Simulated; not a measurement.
# CSeO (carbonyl selenide): CCSDTQ/STO-3G

Aim: the electronic atomisation energy of CSeO (carbonyl selenide) at CCSDTQ/STO-3G, from 4 runs. 

The results are computed with an electronic-structure code.

46 further runs of the same task are left out: 5 that didn't finish, 41 set aside as unsound or not needed.

**1. Starting point**

CSeO: 3 atoms, total charge 0, spin state singlet. As SMILES, `O=C=[Se]`. The shape is that of a PBE0-D4/def2-TZVP optimisation.

Bond lengths: O1–C2 1.149 Å, C2–Se3 1.707 Å. Angles: O1–C2–Se3 180.0°.

**2. A single-point energy at CCSDTQ/STO-3G**

molecule.yaml

```yaml
basis:
  gaussian:
    orbitals: STO-3G
crystal:
  periodic: [false, false, false]
  atoms:
    - symbol: O
      position_ang: [-0.819960, 0.994920, -0.346520]
    - symbol: C
      position_ang: [-0.114120, 0.138480, -0.048230]
    - symbol: Se
      position_ang: [0.934090, -1.133390, 0.394750]
accuracy: high
correlation:
  method: ccsdtq
  frozen_orbitals: {C: 1, O: 1, Se: 9}
scf:
  omitted_lower_state_checks: [cluster_reference, increment]
```

Launch:

```console
$ dft run molecule.yaml --threads 1 --pin off --max-ram 3480MiB --events-out events.jsonl --progress --plain --runs-dir runs
```

What it wrote (excerpt; [...] marks lines left out):

```text
Warning: RAYON_NUM_THREADS=1 ignored (pool sized by the plan → 1); use --threads N
Functional definition: HF
  name "HF"
[...]
401 factors; integrals over basis functions are off by at most 1.9e-8 eV
[...]
mean field -67614.64633515 eV, -2484.7924219634 hartree, gradient 3.0e-8 eV, S^2 0.000000; 0 other end points of the search recorded, 0 dependent functions left out
11 core orbitals not correlated: weight in the atoms' cores, before any rotation towards them, 1.000 or more for the frozen orbitals, at most 0.000 for the correlated occupied ones
reference -67614.64633515 eV, -2484.7924219634 hartree; 13, 13 occupied and 4, 4 virtual orbitals, 401 factors
second order -4.66349162 eV of doubles, -0.00000000 eV of singles
cycle   1  -4.22919494 eV  change    4.3e-1 eV  update   1.5e-1
[...]
cycle  29  -5.00112405 eV  change  -2.3e-11 eV  update   1.9e-9
Total energy: -67619.64745920 eV, -2484.9762098824 hartree
Checks for a lower state left out: cluster_reference, increment
```

Run time: 58 s. Hardware: 1 thread of Arm Neoverse V1, shared host; peak memory 1.8 GiB.

**3. The C atom at the same level**

molecule.yaml

```yaml
basis:
  gaussian:
    orbitals: STO-3G
crystal:
  periodic: [false, false, false]
  atoms:
    - {symbol: C, position_ang: [0.000000, 0.000000, 0.000000]}
magnetization:
  spin_polarized: true
  initial_magnetization: 2
correlation:
  method: ccsdtq
  frozen_orbitals: {C: 1}
accuracy: high
scf:
  omitted_lower_state_checks: [cluster_reference, increment]
```

Run the same way, it converges to -37.21862 Eh (log not shown).

**4. The O atom at the same level**

input.yaml

```yaml
crystal:
  periodic: [false, false, false]
  atoms:
    - {symbol: O, position_ang: [0.000000, 0.000000, 0.000000]}
basis:
  gaussian: {orbitals: STO-3G}
magnetization: {spin_polarized: true, initial_magnetization: 2}
correlation: {method: ccsdtq, frozen_orbitals: {O: 1}}
accuracy: high
scf: {omitted_lower_state_checks: [cluster_reference, increment]}
```

Run the same way, it converges to -73.80415 Eh (log not shown).

**5. The Se atom**

molecule.yaml

```yaml
crystal:
  periodic: [false, false, false]
  atoms:
    - symbol: Se
      position_ang: [0.000000, 0.000000, 0.000000]
basis:
  gaussian:
    orbitals: STO-3G
magnetization:
  spin_polarized: true
  initial_magnetization: 2
correlation:
  method: ccsdtq
  frozen_orbitals: {Se: 9}
accuracy: high
scf:
  omitted_lower_state_checks: [cluster_reference, increment]
```

Run the same way, it converges to -2373.52735 Eh (log not shown).

**6. What came out**

Level: CCSDTQ/STO-3G, 11 core orbitals frozen.

| quantity | value |
| --- | --- |
| molecule: total energy | -2484.97621 Eh |
| molecule: correlation energy (11 core orbitals frozen) | -183.8 mEh |
| molecule: T1 diagnostic | 0.015 |
| C atom: total energy | -37.21862 Eh |
| C atom: correlation energy (1 core orbital frozen) | -20.2 mEh |
| C atom: ⟨S²⟩ of the reference determinant | 2.000 |
| C atom: T1 diagnostic | 0.000 |
| O atom: total energy | -73.80415 Eh |
| O atom: correlation energy (1 core orbital frozen) | 0.0 mEh |
| O atom: ⟨S²⟩ of the reference determinant | 2.000 |
| O atom: T1 diagnostic | 0.000 |
| Se atom: total energy | -2373.52735 Eh |
| Se atom: correlation energy (9 core orbitals frozen) | 0.0 mEh |
| Se atom: ⟨S²⟩ of the reference determinant | 2.000 |
| Se atom: T1 diagnostic | 0.000 |
| electronic atomisation energy | 11.594 eV |

In words: Taking the molecule apart into free atoms costs 11.59 eV (1119 kJ/mol), before zero-point energy and without spin-orbit coupling. In a minimal basis such a difference can be off by several eV, whatever the method.
